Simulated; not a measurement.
This script for a rigid torsion scan of CH6BrGaN (charge -1), SMILES C[NH][GaH2-][Br] with the Python package of the program (0.2.0) holds a mistake.

The script, `torsion.py`:
```python
import logging
import sys

import dft as az
from ase import Atoms

logging.basicConfig(stream=sys.stdout, format='%(levelname)s:%(name)s:%(message)s')
logger = logging.getLogger('ch6brgan')
logger.setLevel(logging.INFO)

atoms = Atoms(['C', 'N', 'Ga', 'Br', 'H', 'H', 'H', 'H', 'H', 'H'], positions=[
    (-1.3635, 0.1828, 0.2805),
    (-0.468, -0.3593, -0.7355),
    (1.3278, -0.4318, -0.0541),
    (2.2377, 1.7531, 0.0155),
    (-1.0483, 1.2066, 0.5798),
    (-1.378, -0.4811, 1.1712),
    (-2.3945, 0.2353, -0.1282),
    (-0.4595, 0.3076, -1.5409),
    (2.2277, -1.3556, -1.0182),
    (1.3186, -1.0578, 1.4299),
])

first = (
    az.Crystal.molecule_from_ase(atoms).calculation()
    .functional('r2scan0')
    .charge(-1)
    .relax(force_tolerance=0.02, max_steps=30)
)
atoms.positions = first.run().report['positions_ang']

start = atoms.get_dihedral(2, 1, 0, 4)
energies = {}
for turn in range(0, 121, 15):
    turned = atoms.copy()
    turned.set_dihedral(2, 1, 0, 4, start + turn, indices=[0, 4, 5, 6])
    setup = (
        az.Crystal.molecule_from_ase(turned).calculation()
        .functional('r2scan0')
        .charge(-1)
    )
    energies[round((start + turn) % 360)] = setup.run().report['free_energy_ev']
floor = min(energies.values())
logger.info('dihedral Ga2-N1-C0-H4 (deg)   E - E(min) (eV)')
for angle, e in sorted(energies.items()):
    logger.info(f'{angle:8d} {(e - floor):14.3f}  ' + '#' * int(30 * (e - floor) / max(max(energies.values()) - floor, 1e-9)))
```

```console
$ python torsion.py
Traceback (most recent call last):
  File "torsion.py", line 30, in <module>
    atoms.positions = first.run().report['positions_ang']
                      ~~~~~~~~~^^
  ...
dft.RefusalError: crystal.periodic: [false, false, false] — plane waves serve no molecule in free space; run it in a periodic box (the manual's SCF settings, § Molecules in a box). Leave crystal.periodic out and type crystal.lattice, kpoints, scf.occupations.method, an open shell's moments and, for an ion, output.charged_corrections. Or set basis.gaussian
```
(Library frames cut from the traceback.)

What is wrong, and how is it mended?

The fault: no basis is stated. The correction:

```diff
--- before
+++ after
@@ -25,5 +25,6 @@
     az.Crystal.molecule_from_ase(atoms).calculation()
+    .basis(gaussian='def2-SVP')
     .functional('r2scan0')
     .charge(-1)
-    .relax(force_tolerance=0.02, max_steps=30)
+    .relax(force_tolerance=0.02, max_steps=80)
 )
@@ -38,2 +39,3 @@
         az.Crystal.molecule_from_ase(turned).calculation()
+        .basis(gaussian='def2-SVP')
         .functional('r2scan0')
```

After the fix:

```console
$ python torsion.py
INFO:ch6brgan:dihedral Ga2-N1-C0-H4 (deg)   E - E(min) (eV)
INFO:ch6brgan:      69          0.000
INFO:ch6brgan:      84          0.015  ###
INFO:ch6brgan:      99          0.054  #############
INFO:ch6brgan:     114          0.096  ########################
INFO:ch6brgan:     129          0.119  ##############################
INFO:ch6brgan:     144          0.115  ############################
INFO:ch6brgan:     159          0.090  ######################
INFO:ch6brgan:     174          0.062  ###############
INFO:ch6brgan:     189          0.048  ############
```

The scan is rigid and the energies are electronic, in a modest basis. With rigid groups the curve can differ much from the relaxed path, the start wasn't checked as a minimum of this torsion, and equivalent turns needn't return to the same energy. Anions want diffuse functions, which this basis lacks. Timing: 4.8 min on 1 thread of Arm Neoverse V1, on a shared host, peak memory 0.43 GiB.
